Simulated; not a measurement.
# NiC: one candidate of a structure search, part 2 of 2

The task: take a trial cell of NiC to zero force and stress.

DFT PBE, scalar-relativistic, plane waves, PAW. Earlier steps stand in the parts before.

**4. Relaxation on the finer mesh**

The end of the coarse run is made exact in the group found at a tolerance of 0.06 Å and reduced to its primitive cell. The moments had died out, so spin is switched off.

input.yaml reads:

```yaml
crystal:
  lattice:
    - [2.9310680041, 0.0, 0.0]
    - [0.0, 2.9310680041, 0.0]
    - [0.0, 0.0, 4.8385028522]
  atoms:
    - { symbol: Ni, position: [0.5, 0.5, 0.25] }
    - { symbol: Ni, position: [0.5, 0.5, 0.75] }
    - { symbol: C, position: [0.0, 0.5, 0.0] }
    - { symbol: C, position: [0.5, 0.0, 0.5] }
basis:
  ecutwfc: 420
kpoints:
  mp_grid: { grid: [16, 16, 10] }
hamiltonian:
  xc: pbe
scf:
  occupations: { method: gaussian, width: 0.1 }
output:
  forces: true
  stress: true
  eigenvalues: true
relax:
  adjacent_minimum: "off"
  f_tol: 0.01
  max_steps: 80
  cell: { stress_tol: 0.05 }
```

Launch:

```
> dft run input.yaml --threads 1 --pin off --max-ram 2560MiB --backend cpu --events-out ev --progress --plain --runs-dir out
```

Log:

```text
Warning: RAYON_NUM_THREADS=1 ignored (pool sized by the plan → 1); use --threads N
Engine: dft, x86_64-unknown-linux-gnu
Pseudopotentials: kind: paw
Pseudopotential: Ni, paw, valence charge 18, recommended cutoff 420 eV (normal), Ni.paw
Pseudopotential: C, paw, valence charge 4, recommended cutoff 420 eV (normal), C.paw
Functional definition: PBE
  parameter kappa = 0.804
  parameter beta = 0.06672455060314922
  exchange = pbe_x(kappa = kappa, mu = beta*pi^2/3)
  correlation = pbe_c(beta = beta)
Crystal: 4 atoms, lattice volume = 41.568 Å³
Basis set: ecut = 420 eV, 813 PW (Γ), exchange–correlation on 40×40×72 points (8 copies of the dense FFT grid, shifted against one another)
Bands: 27, of which v1, the nominal top of the filled ones, is band 22 counted from 1 (21 counted from 0)
Symmetry: 16 space group operations
Space group: P42/mmc (ITA 131), of the structure as read, at distance tolerance 3.5e-5 Å
k-points: 270 of 2560
Non-local potential: Ni, projectors of the file, l = 0: 3, l = 1: 2, l = 2: 3, l = 3: 1
Non-local potential: C, projectors of the file, l = 0: 2, l = 1: 2, l = 2: 1
PAW form: soft (Blöchl's): semilocal exchange-correlation on the pseudo side does not see the compensation charge
PAW one-centre angular grid: Ni, 590 points (default); XC on 64 Gauss nodes
PAW one-centre angular grid: C, 110 points (default); XC on 64 Gauss nodes
Initial density: superposition of atomic densities (neutral atoms: chi_scale 0, normalization atom), corrected by the library's trained network
Initial wavefunctions: pseudopotential atomic-orbital guess
Functional: x = pbe(κ = 0.804, μ = 0.2195149727645171), c = pbe(β = 0.06672455060314922)
SCF iter   1: F=—  HF=-12177.224610 eV  |F-HF|=—  |Δ(HF+E_count)|=         —  Δρ=1.01e-2  dr2=1.08e-2  ethr=1.77e-3  ⟨swp⟩=5.2  Hψ=25438  notcnv=0
preconditioner: auto → Kerker (q_TF=auto, 2.754 Å⁻¹)  [metal: Δε(μ)=0.003 eV  Ē_g=7.646 eV  σ=0.100 eV  W_gap=0.02  n_scr=16 (ndim 8)  ℏωp=30.5 eV  f_vac=0.000  D(μ)=2.46/eV (n_scr^D=20)]
SCF iter   2: F=—  HF=-12177.221563 eV  |F-HF|=—  |Δ(HF+E_count)|=   3.05e-3  Δρ=4.49e-3  dr2=2.87e-3  ethr=2.45e-5  ⟨swp⟩=2.2  Hψ=14786  notcnv=0  defer=1
SCF iter   3: F=—  HF=-12177.220820 eV  |F-HF|=—  |Δ(HF+E_count)|=   7.42e-4  Δρ=7.55e-4  dr2=1.72e-4  ethr=6.52e-6  ⟨swp⟩=2.5  Hψ=12170  notcnv=0  defer=1
SCF iter   4: F=—  HF=-12177.220853 eV  |F-HF|=—  |Δ(HF+E_count)|=   3.24e-5  Δρ=3.14e-4  dr2=2.96e-5  ethr=3.91e-7  ⟨swp⟩=2.5  Hψ=11443  notcnv=0  defer=1
SCF iter   5: F=—  HF=-12177.220865 eV  |F-HF|=—  |Δ(HF+E_count)|=   1.22e-5  Δρ=1.07e-4  dr2=3.77e-6  ethr=6.74e-8  ⟨swp⟩=2.1  Hψ=10434  notcnv=0  defer=1
SCF iter   6: F=—  HF=-12177.220867 eV  |F-HF|=—  |Δ(HF+E_count)|=   2.19e-6  Δρ=2.33e-5  dr2=1.13e-7  ethr=8.57e-9  ⟨swp⟩=2.0  Hψ=10447  notcnv=0  defer=1
SCF iter   7: F=-12177.220867 eV  HF=-12177.220867 eV  |F-HF|=2.38e-9  |Δ(HF+E_count)|=   1.04e-7  Δρ=4.96e-6  dr2=7.62e-9  ethr=2.27e-10  ⟨swp⟩=6.0  Hψ=28691  notcnv=0
SCF 1 converged in 7 iterations: F = -12177.220867 eV  dr2 = 7.62e-9
relax step   1: F+E_penalty+E_count = -12177.22086726 eV  Δ(F+E_penalty+E_count) = +0.000e0 eV  max|allowed force component| = 3.787e-29 eV/Å  Δτ_max = 0.0000 Å  P = -0.714 GPa  Ω = 41.568 Å³  (7 SCF iters, dr2 threshold 1.00e-7 eV, accepted)
Crystal: 4 atoms, lattice volume = 41.392 Å³
Initial density: handed on by an earlier stage of this run
Initial wavefunctions: those handed on with the density
iter 1 solved again at ethr=1.04e-6 eV; its pass at ethr=3.10e-3 eV (dr2=4.56e-4 eV) is discarded
SCF iter   1: F=—  HF=-12177.225052 eV  |F-HF|=—  |Δ(HF+E_count)|=         —  Δρ=1.21e-3  dr2=3.87e-4  ethr=1.04e-6  ⟨swp⟩=2.3  Hψ=34413  notcnv=0
preconditioner: auto → Kerker (q_TF=auto, 2.756 Å⁻¹)  [metal: Δε(μ)=0.014 eV  Ē_g=7.649 eV  σ=0.100 eV  W_gap=0.08  n_scr=16 (ndim 8)  ℏωp=30.5 eV  f_vac=0.000  D(μ)=2.50/eV (n_scr^D=20)]
SCF iter   2: F=—  HF=-12177.225027 eV  |F-HF|=—  |Δ(HF+E_count)|=   2.48e-5  Δρ=6.05e-4  dr2=1.02e-4  ethr=8.80e-7  ⟨swp⟩=1.0  Hψ=7290  notcnv=0
SCF iter   3: F=—  HF=-12177.225009 eV  |F-HF|=—  |Δ(HF+E_count)|=   1.80e-5  Δρ=1.10e-4  dr2=3.68e-6  ethr=2.32e-7  ⟨swp⟩=2.4  Hψ=10366  notcnv=0
SCF iter   4: F=—  HF=-12177.225009 eV  |F-HF|=—  |Δ(HF+E_count)|=   6.36e-7  Δρ=3.68e-5  dr2=5.23e-7  ethr=8.37e-9  ⟨swp⟩=2.4  Hψ=12755  notcnv=0
iter 5 did not close the SCF: its close was put off for the readings that it lacked (scf_convergence_deferred on its scf_iter line)
SCF iter   5: F=-12177.225008 eV  HF=-12177.225009 eV  |F-HF|=2.20e-8  |Δ(HF+E_count)|=   3.00e-8  Δρ=1.06e-5  dr2=4.14e-8  ethr=1.19e-9  ⟨swp⟩=2.2  Hψ=10569  notcnv=0
SCF iter   6: F=-12177.225009 eV  HF=-12177.225009 eV  |F-HF|=1.18e-9  |Δ(HF+E_count)|=   9.62e-9  Δρ=2.82e-6  dr2=2.91e-9  ethr=9.42e-11  ⟨swp⟩=2.1  Hψ=22399  notcnv=0
SCF 2 converged in 6 iterations: F = -12177.225009 eV  dr2 = 2.91e-9
relax step   2: F+E_penalty+E_count = -12177.22500853 eV  Δ(F+E_penalty+E_count) = -4.141e-3 eV  max|allowed force component| = 6.939e-18 eV/Å  Δτ_max = 0.0000 Å  P = -0.274 GPa  Ω = 41.392 Å³  energy of the carried Pulay correction = +3.114e-4 eV  (6 SCF iters, dr2 threshold 4.00e-7 eV, accepted)
Crystal: 4 atoms, lattice volume = 41.197 Å³
iter 1 solved again at ethr=1.06e-6 eV; its pass at ethr=3.10e-3 eV (dr2=4.64e-4 eV) is discarded
SCF iter   1: F=—  HF=-12177.228104 eV  |F-HF|=—  |Δ(HF+E_count)|=         —  Δρ=1.65e-3  dr2=4.10e-4  ethr=1.06e-6  ⟨swp⟩=3.0  Hψ=41016  notcnv=0
preconditioner: auto → Kerker (q_TF=auto, 2.758 Å⁻¹)  [metal: Δε(μ)=0.002 eV  Ē_g=7.655 eV  σ=0.100 eV  W_gap=0.01  n_scr=16 (ndim 8)  ℏωp=30.6 eV  f_vac=0.000  D(μ)=2.45/eV (n_scr^D=20)]
SCF iter   2: F=—  HF=-12177.228052 eV  |F-HF|=—  |Δ(HF+E_count)|=   5.18e-5  Δρ=9.20e-4  dr2=1.53e-4  ethr=9.32e-7  ⟨swp⟩=1.0  Hψ=7290  notcnv=0
SCF iter   3: F=—  HF=-12177.228044 eV  |F-HF|=—  |Δ(HF+E_count)|=   7.67e-6  Δρ=8.82e-5  dr2=2.73e-6  ethr=3.47e-7  ⟨swp⟩=2.1  Hψ=9829  notcnv=0
SCF iter   4: F=—  HF=-12177.228044 eV  |F-HF|=—  |Δ(HF+E_count)|=   5.30e-8  Δρ=4.68e-5  dr2=7.80e-7  ethr=6.20e-9  ⟨swp⟩=2.4  Hψ=11526  notcnv=0
iter 5 did not close the SCF: its close was put off for the readings that it lacked (scf_convergence_deferred on its scf_iter line)
SCF iter   5: F=-12177.228044 eV  HF=-12177.228044 eV  |F-HF|=5.98e-9  |Δ(HF+E_count)|=   1.13e-7  Δρ=1.34e-5  dr2=6.41e-8  ethr=1.77e-9  ⟨swp⟩=2.6  Hψ=11643  notcnv=0
SCF iter   6: F=-12177.228044 eV  HF=-12177.228044 eV  |F-HF|=1.45e-9  |Δ(HF+E_count)|=   3.52e-9  Δρ=4.09e-6  dr2=5.06e-9  ethr=1.46e-10  ⟨swp⟩=2.9  Hψ=25844  notcnv=0
SCF 3 converged in 6 iterations: F = -12177.228044 eV  dr2 = 5.06e-9
relax step   3: F+E_penalty+E_count = -12177.22804427 eV  Δ(F+E_penalty+E_count) = -3.036e-3 eV  max|allowed force component| = 3.469e-18 eV/Å  Δτ_max = 0.0000 Å  P = -0.268 GPa  Ω = 41.197 Å³  energy of the carried Pulay correction = +6.337e-4 eV  (6 SCF iters, dr2 threshold 4.00e-7 eV, accepted)
Crystal: 4 atoms, lattice volume = 41.151 Å³
Basis set: ecut = 420 eV, 805 PW (Γ), exchange–correlation on 40×40×72 points (8 copies of the dense FFT grid, shifted against one another)
iter 1 solved again at ethr=2.87e-7 eV; its pass at ethr=3.10e-3 eV (dr2=1.26e-4 eV) is discarded
SCF iter   1: F=—  HF=-12177.228229 eV  |F-HF|=—  |Δ(HF+E_count)|=         —  Δρ=6.45e-4  dr2=1.21e-4  ethr=2.87e-7  ⟨swp⟩=2.0  Hψ=33691  notcnv=0
preconditioner: auto → Kerker (q_TF=auto, 2.759 Å⁻¹)  [metal: Δε(μ)=0.007 eV  Ē_g=7.667 eV  σ=0.100 eV  W_gap=0.04  n_scr=16 (ndim 8)  ℏωp=30.6 eV  f_vac=0.000  D(μ)=2.44/eV (n_scr^D=20)]
SCF iter   2: F=—  HF=-12177.228244 eV  |F-HF|=—  |Δ(HF+E_count)|=   1.55e-5  Δρ=2.66e-4  dr2=2.33e-5  ethr=2.74e-7  ⟨swp⟩=1.0  Hψ=7290  notcnv=0
SCF iter   3: F=—  HF=-12177.228240 eV  |F-HF|=—  |Δ(HF+E_count)|=   4.42e-6  Δρ=1.04e-4  dr2=3.04e-6  ethr=5.30e-8  ⟨swp⟩=2.3  Hψ=10811  notcnv=0
iter 4 did not close the SCF: its close was put off for the readings that it lacked (scf_convergence_deferred on its scf_iter line)
SCF iter   4: F=-12177.228239 eV  HF=-12177.228239 eV  |F-HF|=8.94e-8  |Δ(HF+E_count)|=   5.06e-7  Δρ=2.17e-5  dr2=2.71e-7  ethr=6.91e-9  ⟨swp⟩=2.9  Hψ=12453  notcnv=0
iter 5 did not close the SCF: its close was put off for the readings that it lacked (scf_convergence_deferred on its scf_iter line)
SCF iter   5: F=-12177.228239 eV  HF=-12177.228239 eV  |F-HF|=1.56e-8  |Δ(HF+E_count)|=   2.93e-8  Δρ=6.14e-6  dr2=1.55e-8  ethr=6.15e-10  ⟨swp⟩=2.5  Hψ=11916  notcnv=0
SCF iter   6: F=-12177.228239 eV  HF=-12177.228239 eV  |F-HF|=7.29e-10  |Δ(HF+E_count)|=   3.95e-9  Δρ=2.01e-6  dr2=1.42e-9  ethr=3.52e-11  ⟨swp⟩=2.0  Hψ=22690  notcnv=0
SCF 4 converged in 6 iterations: F = -12177.228239 eV  dr2 = 1.42e-9
relax step   4: F+E_penalty+E_count = -12177.22823943 eV  Δ(F+E_penalty+E_count) = -1.952e-4 eV  max|allowed force component| = 2.602e-18 eV/Å  Δτ_max = 0.0000 Å  P = +0.089 GPa  Ω = 41.151 Å³  energy of the carried Pulay correction = +7.272e-4 eV  (6 SCF iters, dr2 threshold 4.00e-7 eV, accepted)
Crystal: 4 atoms, lattice volume = 41.169 Å³
iter 1 solved again at ethr=2.18e-8 eV; its pass at ethr=3.10e-3 eV (dr2=9.58e-6 eV) is discarded
SCF iter   1: F=—  HF=-12177.228184 eV  |F-HF|=—  |Δ(HF+E_count)|=         —  Δρ=1.62e-4  dr2=8.60e-6  ethr=2.18e-8  ⟨swp⟩=2.1  Hψ=32190  notcnv=0
preconditioner: auto → Kerker (q_TF=auto, 2.759 Å⁻¹)  [metal: Δε(μ)=0.007 eV  Ē_g=7.665 eV  σ=0.100 eV  W_gap=0.04  n_scr=16 (ndim 8)  ℏωp=30.6 eV  f_vac=0.000  D(μ)=2.44/eV (n_scr^D=20)]
SCF iter   2: F=—  HF=-12177.228210 eV  |F-HF|=—  |Δ(HF+E_count)|=   2.62e-5  Δρ=7.23e-5  dr2=1.97e-6  ethr=1.95e-8  ⟨swp⟩=1.0  Hψ=7290  notcnv=0
SCF iter   3: F=—  HF=-12177.228210 eV  |F-HF|=—  |Δ(HF+E_count)|=   3.10e-7  Δρ=1.45e-5  dr2=6.69e-8  ethr=4.48e-9  ⟨swp⟩=1.9  Hψ=9181  notcnv=0
iter 4 did not close the SCF: its close was put off for the readings that it lacked (scf_convergence_deferred on its scf_iter line)
SCF iter   4: F=-12177.228210 eV  HF=-12177.228210 eV  |F-HF|=5.60e-9  |Δ(HF+E_count)|=   5.28e-9  Δρ=5.48e-6  dr2=1.29e-8  ethr=1.52e-10  ⟨swp⟩=2.3  Hψ=11627  notcnv=0
iter 5 did not close the SCF: its close was put off for the readings that it lacked (scf_convergence_deferred on its scf_iter line)
SCF iter   5: F=-12177.228210 eV  HF=-12177.228210 eV  |F-HF|=5.28e-11  |Δ(HF+E_count)|=  4.29e-10  Δρ=1.50e-6  dr2=9.41e-10  ethr=2.93e-11  ⟨swp⟩=1.0  Hψ=7354  notcnv=0
SCF iter   6: F=-12177.228210 eV  HF=-12177.228210 eV  |F-HF|=1.64e-11  |Δ(HF+E_count)|=  1.13e-10  Δρ=4.26e-7  dr2=7.50e-11  ethr=2.14e-12  ⟨swp⟩=1.9  Hψ=21765  notcnv=0
SCF 5 converged in 6 iterations: F = -12177.228210 eV  dr2 = 7.50e-11
relax step   5: F+E_penalty+E_count = -12177.22821015 eV  Δ(F+E_penalty+E_count) = +2.928e-5 eV  max|allowed force component| = 3.469e-18 eV/Å  Δτ_max = 0.0000 Å  P = -0.001 GPa  Ω = 41.169 Å³  energy of the carried Pulay correction = +6.931e-4 eV  (6 SCF iters, dr2 threshold 3.20e-8 eV, accepted)
Initial wavefunctions: pseudopotential atomic-orbital guess (no wavefunctions were taken with the density)
iter 1 solved again at ethr=6.27e-8 eV; its pass at ethr=3.10e-3 eV (dr2=2.76e-5 eV) is discarded
SCF iter   1: F=—  HF=-12177.227269 eV  |F-HF|=—  |Δ(HF+E_count)|=         —  Δρ=4.05e-4  dr2=1.55e-6  ethr=6.27e-8  ⟨swp⟩=3.0  Hψ=47806  notcnv=0
SCF iter   2: F=—  HF=-12177.227579 eV  |F-HF|=—  |Δ(HF+E_count)|=   3.10e-4  Δρ=2.06e-4  dr2=4.07e-7  ethr=3.53e-9  ⟨swp⟩=1.5  Hψ=7790  notcnv=0
SCF iter   3: F=—  HF=-12177.227674 eV  |F-HF|=—  |Δ(HF+E_count)|=   9.51e-5  Δρ=1.21e-5  dr2=1.73e-8  ethr=9.25e-10  ⟨swp⟩=2.4  Hψ=11470  notcnv=0
SCF iter   4: F=—  HF=-12177.227674 eV  |F-HF|=—  |Δ(HF+E_count)|=   1.20e-7  Δρ=1.53e-6  dr2=1.71e-10  ethr=3.94e-11  ⟨swp⟩=2.4  Hψ=12363  notcnv=0
iter 5 did not close the SCF: its close was put off for the readings that it lacked (scf_convergence_deferred on its scf_iter line)
SCF iter   5: F=-12177.227674 eV  HF=-12177.227674 eV  |F-HF|=1.09e-11  |Δ(HF+E_count)|=   1.36e-9  Δρ=2.62e-7  dr2=6.02e-12  ethr=1.00e-12  ⟨swp⟩=2.0  Hψ=11648  notcnv=0
SCF iter   6: F=-12177.227674 eV  HF=-12177.227674 eV  |F-HF|=1.82e-12  |Δ(HF+E_count)|=  1.09e-11  Δρ=1.05e-7  dr2=2.26e-12  ethr=1.00e-12  ⟨swp⟩=3.0  Hψ=27175  notcnv=0
SCF 6 converged in 6 iterations: F = -12177.227674 eV  dr2 = 2.26e-12
relax step   6: F+E_penalty+E_count = -12177.22767389 eV  Δ(F+E_penalty+E_count) = +5.363e-4 eV  max|allowed force component| = 3.469e-18 eV/Å  Δτ_max = 0.0000 Å  P = -0.019 GPa  Ω = 41.169 Å³  stress off target by 4.05e-2 GPa  SCF on the basis re-selected at this cell (its energy is not comparable with the rows above)  (6 SCF iters)
basis re-selected at this cell: Δ(F+E_penalty+E_count) = +5.363e-4 eV, ΔP = -0.017 GPa vs the last step (what re-selecting the basis moved, of the pressure what is left beyond the Pulay correction that the steps carried, after the strain that the cell walked since its last selection, with what the two solves' SCF thresholds leave and, on support functions, any second-order correction that the steps lacked; it is no measure of the basis error at this ecutwfc). This SCF's stress stands 4.05e-2 GPa from its target on what of the cell is left free (relax.cell.stress_tol is 5.00e-2 GPa) and its largest allowed force component is 3.47e-18 eV/Å (relax.f_tol is 1.00e-2 eV/Å): within both
SCF converged after 6 iterations
Free energy (F): -12177.227674 eV
Harris-Foulkes:  -12177.227674 eV  (|F-HF|=1.82e-12)
Internal energy: -12177.215475 eV  (E = F + TS)
E sigma→0 (E₀):  -12177.221575 eV
Entropy (-TS):   -0.012198 eV (-3.050 meV/atom)
Fermi energy:    12.740647 eV
--- Per-component energies (eV) ---
  E_band       = -765.927449
  E_kinetic    = 728.794944
  E_local      = -8747.143883  (includes V_loc(G=0)·N_el)
  E_nonlocal   = 1315.003753
  E_hartree    = 3657.681945
  E_xc         = -264.056706
  E_vxc        = -335.613933  (∫ρ·V_xc dr)
  E_paw        = -3445.669964  (= ΣΔE_a)
  E_vpaw       = -1042.333159  (= ΣTr[D̂ρ^β])
  E_aug_tail   = 0.001103  (compensation charges beyond the density's cutoff)
  E_ewald      = -5421.826667
  E_smearing   = -0.012198  (= −TS)
  E_closure    = 0.000000  (closes the sum)
  Σ components = -12177.227674   (vs F -12177.227674, Δ=0.00e0)
--- Forces (eV/Å), atoms counted from 1 ---
  atom   1  Ni     0.00000000     0.00000000    -0.00000000
  atom   2  Ni     0.00000000     0.00000000     0.00000000
  atom   3  C     -0.00000000     0.00000000     0.00000000
  atom   4  C      0.00000000    -0.00000000     0.00000000
  max |Σ_I F_I| component: 1.26e-29 eV/Å
--- Stress (GPa, compression-positive) ---
       -0.040534       0.000000       0.000000
        0.000000      -0.040534       0.000000
        0.000000       0.000000       0.024990
  P = ⅓ Tr σ = -0.0187 GPa (-0.187 kbar)
--- Band table (eV; the first three rows and the last of 270) ---
  k-point 0: bands = ["-91.7404", "-91.7257", "-52.2886", "-52.1420", "-52.0693", "-52.0693", "-52.0541", "-52.0541", "-1.1063", "1.6587", "6.0389", "7.3531", "7.3531", "7.6476", "8.3820", "9.3388", "10.3701", "10.4539", "10.4539", "10.5567", "12.0336", "12.4741", "12.4741", "15.8817", "16.7277", "16.7277", "19.9145"]
  k-point 1: bands = ["-91.7400", "-91.7260", "-52.2850", "-52.1456", "-52.0689", "-52.0689", "-52.0545", "-52.0545", "-1.0577", "1.5523", "6.1032", "7.3780", "7.3780", "7.6040", "8.4326", "9.3645", "10.3275", "10.3275", "10.3746", "10.5521", "12.0720", "12.6342", "12.6342", "15.7463", "16.6441", "16.6441", "20.0237"]
  k-point 2: bands = ["-91.7390", "-91.7271", "-52.2747", "-52.1561", "-52.0679", "-52.0679", "-52.0555", "-52.0555", "-0.9135", "1.2665", "6.2695", "7.4483", "7.4483", "7.4908", "8.5655", "9.4118", "10.0428", "10.0428", "10.3877", "10.5387", "12.2126", "13.0204", "13.0204", "15.3758", "16.4097", "16.4097", "20.3105"]
  k-point 269: bands = ["-91.7305", "-91.7305", "-52.2118", "-52.2118", "-52.0819", "-52.0819", "-52.0802", "-52.0802", "2.4352", "2.4352", "6.8499", "6.8499", "7.7655", "7.7655", "8.4227", "8.4227", "10.5285", "10.5285", "11.0359", "11.0359", "11.5919", "11.5919", "11.8590", "11.8590", "12.9357", "12.9357", "21.5166"]
--- Relaxed structure (5 steps of the walk, 5 accepted, 1 SCFs on fresh bases) ---
  F+E_penalty+E_count = -12177.22767389 eV   max|allowed force component| = 3.469e-18 eV/Å   (the final SCF, on the basis selected at the relaxed cell)
  cell:  # Å, volume = 41.1689 Å³
    - [2.9006210942134376, 4.8887748680020894e-34, 0.0]
    - [4.8887748680020894e-34, 2.9006210942134376, 0.0]
    - [0.0, 0.0, 4.893137919595612]
  atoms:
    - { symbol: Ni, position: [0.5000000000000001, 0.5000000000000001, 0.25] }
    - { symbol: Ni, position: [0.5000000000000001, 0.5000000000000001, 0.7499999999999999] }
    - { symbol: C, position: [-6.160073121256155e-35, 0.5000000000000001, -5.970638035828196e-35] }
    - { symbol: C, position: [0.5000000000000001, 1.4373503949597697e-35, 0.5] }
```

Run time: 3 min. Hardware: 1 thread of AMD EPYC (Zen 3), shared host; peak memory 0.54 GiB.

The steps of the relaxation:

```csv
step,energy from step 1 (eV/cell),largest force component (eV/Å),pressure (GPa),volume (Å³)
1,0.0000,0.0000,-0.71,41.57
2,-0.0041,0.0000,-0.27,41.39
3,-0.0072,0.0000,-0.27,41.20
4,-0.0074,0.0000,0.09,41.15
5,-0.0073,0.0000,0.00,41.17
6,-0.0068,0.0000,-0.02,41.17
```

Step 1 is the start. Step 6 repeats the geometry before it on a plane-wave basis chosen anew for that cell, so its energy need not be comparable with the rows above.

|  | before | after | change |
| --- | --- | --- | --- |
| a (Å) | 2.931 | 2.901 | -1.0 % |
| b (Å) | 2.931 | 2.901 | -1.0 % |
| c (Å) | 4.839 | 4.893 | +1.1 % |
| volume (Å³/atom) | 10.39 | 10.29 | -1.0 % |
| shortest distance (Å) | 1.900 | 1.897 | -0.2 % |
| space group (0.01 Å) | P4_2/mmc | P4_2/mmc | same |

Forces and stress were held to the start's 16 operations: a distortion of lower symmetry was not tested.

**5. Summary of results**

This closing draws on all 2 parts. Changes of volume or cell count from the first structure of part 1.

```
                              quantity                                                                      value
symmetry at the end (tolerance 0.05 Å)                                             space group P4_2/mmc (No. 131)
                     conventional cell  a = 2.901 Å, b = 2.901 Å, c = 4.893 Å, α = 90.00°, β = 90.00°, γ = 90.00°
                                volume                                                              10.29 Å³/atom
              energy over the elements                                                              +1.03 eV/atom
                       gap on the mesh                                                               none (metal)
```

In words: The space group P4_2/mmc (No. 131) is kept, and the volume per atom shrinks by 32.0 % from the first guess. The formation energy is positive, so the separate elements lie lower. No finished test with a distortion of lower symmetry is shown, so the end may be a saddle point. A spin-polarised run here lost its starting moments, which speaks against magnetism, though one start doesn't rule it out. Other magnetic orders were not searched.
